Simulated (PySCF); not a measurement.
# GaNH4 (SMILES [H][Ga]([H])[NH2]): CASSCF(8,8)/def2-SVP

Aim: the vertical ionisation energy of GaNH4 at CASSCF(8,8)/def2-SVP, from 2 runs. The job is set up through a Python script.

The results are computed with PySCF 2.14.0.

1 further run of the same task is left out (set aside as unsound or not needed).

**1. The molecule**

GaNH4: 6 atoms, total charge 0, spin state singlet. As SMILES, `[H][Ga]([H])[NH2]`. Geometry: a GFN2-xTB relaxation, a rough one for these elements and not checked as a minimum.

Bond lengths: Ga1–N4 1.802 Å, Ga1–H2 1.547 Å, Ga1–H3 1.547 Å, N4–H5 1.013 Å, N4–H6 1.014 Å. Angles: Ga1–N4–H5 125.6°, Ga1–N4–H6 126.0°, H2–Ga1–N4 119.2°, H3–Ga1–N4 119.0°, H5–N4–H6 108.4°, H2–Ga1–H3 121.8°.

**2. A single-point energy at CASSCF(8,8)/def2-SVP**

input.py

```python
import numpy
from pyscf import gto, scf, mp, mcscf

mol = gto.Mole()
mol.atom = '''
Ga       0.424050       0.733460       0.007650
H        1.890040       0.754090       0.501460
H       -0.291350       2.018260      -0.474150
N       -0.478200      -0.825800      -0.001250
H       -1.435720      -0.951110      -0.308080
H       -0.108820      -1.728900       0.274370
'''
mol.max_memory = 1860
mol.verbose = 3
mol.basis = 'def2-svp'
mol.build()

mf = mol.RHF()
mf.conv_tol = 1e-10
mf.kernel()
if not mf.converged:
    mf = mf.newton().run(mf.mo_coeff, mf.mo_occ)

pt = mp.MP2(scf.addons.convert_to_uhf(mf)).run()
noons, natorbs = mcscf.addons.make_natural_orbitals(pt)
print('natural occupations', numpy.round(noons[:40], 4))
cas = mcscf.CASSCF(mf, 8, 8)
cas.fix_spin_(ss=0.0)
cas.natorb = True
cas.kernel(natorbs)
e_final = cas.e_tot
print('E = %.10f Eh' % e_final)
```

The run is started by

```console
OMP_NUM_THREADS=1 python input.py
```

Standard output:

```text
converged SCF energy = -1979.73816870967
E(UMP2) = -1980.18042602677  E_corr = -0.442257317103534
E(SCS-UMP2) = -1980.16213730479  E_corr = -0.423968595126872
natural occupations [2.     2.     2.     2.     2.     1.9998 1.9993 1.9988 1.9986 1.9986
 1.9897 1.9896 1.9896 1.9894 1.9892 1.9825 1.9764 1.9747 1.966  1.962
 1.9601 0.028  0.0263 0.0213 0.0171 0.0148 0.0145 0.0116 0.0114 0.0106
 0.0092 0.0083 0.0071 0.0066 0.006  0.0054 0.005  0.0043 0.0038 0.0037]
CASSCF energy = -1979.85062220334
CASCI E = -1979.85062220334  E(CI) = -19.6769561096542  S^2 = 0.0000000
E = -1979.8506222033 Eh
```

Run time: 9.3 s. Hardware: 1 thread of Arm Neoverse V1, shared host; peak memory 0.2 GiB.

**3. The doublet cation at the same level**

run.py

```python
import numpy
from pyscf import gto, scf, mp, mcscf

molecule = gto.Mole()
molecule.atom = '''
Ga     0.424050     0.733460     0.007650
H      1.890040     0.754090     0.501460
H     -0.291350     2.018260    -0.474150
N     -0.478200    -0.825800    -0.001250
H     -1.435720    -0.951110    -0.308080
H     -0.108820    -1.728900     0.274370
'''
molecule.charge = 1
molecule.spin = 1
molecule.verbose = 4
molecule.max_memory = 1860
molecule.basis = 'def2-svp'
molecule.build()

mf = scf.ROHF(molecule)
mf.conv_tol = 1e-10
mf.kernel()
if not mf.converged:
    mf = mf.newton().run(mf.mo_coeff, mf.mo_occ)

pt = mp.MP2(scf.addons.convert_to_uhf(mf)).run()
noons, natorbs = mcscf.addons.make_natural_orbitals(pt)
print('natural occupations', numpy.round(noons[:40], 4))
cas = mcscf.CASSCF(mf, 8, 7)
cas.fix_spin_(ss=0.75)
cas.natorb = True
cas.kernel(natorbs)
etot = cas.e_tot
print('E = %.10f Eh' % etot)
```

The run is started by

```console
OMP_NUM_THREADS=1 python run.py
```

Standard output:

```text
PySCF version 2.14.0

[INPUT] num. atoms = 6
[INPUT] num. electrons = 41
[INPUT] charge = 1
[INPUT] spin (= nelec alpha-beta = 2S) = 1
[INPUT] symmetry False subgroup None
[INPUT] Mole.unit = angstrom
[INPUT] Symbol           X                Y                Z      unit          X                Y                Z       unit  Magmom
[INPUT]  1 Ga     0.424050000000   0.733460000000   0.007650000000 AA    0.801338363122   1.386038523323   0.014456404853 Bohr   0.0
[INPUT]  2 H      1.890040000000   0.754090000000   0.501460000000 AA    3.571657964473   1.425023573273   0.947622062424 Bohr   0.0
[INPUT]  3 H     -0.291350000000   2.018260000000  -0.474150000000 AA   -0.550571706392   3.813958648165  -0.896013641963 Bohr   0.0
[INPUT]  4 N     -0.478200000000  -0.825800000000  -0.001250000000 AA   -0.903667032767  -1.560535833666  -0.002362157656 Bohr   0.0
[INPUT]  5 H     -1.435720000000  -0.951110000000  -0.308080000000 AA   -2.713117591561  -1.797337414335  -0.582186824456 Bohr   0.0
[INPUT]  6 H     -0.108820000000  -1.728900000000   0.274370000000 AA   -0.205639996875  -3.267147496761   0.518484156797 Bohr   0.0

nuclear repulsion = 108.906552667429
number of shells = 30
number of NR pGTOs = 126
number of NR cGTOs = 66
basis = def2-svp
ecp = {}

[... 43 lines left out ...]
converged SCF energy = -1979.43004386172
[... 34 lines left out ...]
sorting_mo_energy = False
[... 40 lines left out ...]
1-step CASSCF converged in  13 macro (236 JK  48 micro) steps
[... 3 lines left out ...]
Natural orbital (expansion on meta-Lowdin AOs) in CAS space
[... 23 lines left out ...]
CASSCF energy = -1979.49670092325
[... 1 line left out ...]
E = -1979.4967009232 Eh
```

It took 13 s on 1 thread of Arm Neoverse V1, shared host; peak memory 0.2 GiB.

**4. Results**

At CASSCF(8,8)/def2-SVP:

| quantity | value |
| --- | --- |
| singlet GaNH4: total energy | -1979.85062 Eh |
| singlet GaNH4: dipole moment (Hartree–Fock density) | 1.13 D |
| singlet GaNH4: HOMO energy (Hartree–Fock orbitals) | -10.72 eV |
| singlet GaNH4: LUMO energy (Hartree–Fock orbitals) | 2.20 eV |
| singlet GaNH4: HOMO–LUMO gap (Hartree–Fock orbitals) | 12.92 eV |
| doublet cation: total energy | -1979.49670 Eh |
| vertical ionisation energy (to the doublet cation) | 9.631 eV |

What this shows: Removing an electron at fixed nuclei costs 9.63 eV (222 kcal/mol). Mulliken charges (singlet GaNH4) of the mean-field density run from -0.58 on N4 to +0.69 on Ga1.
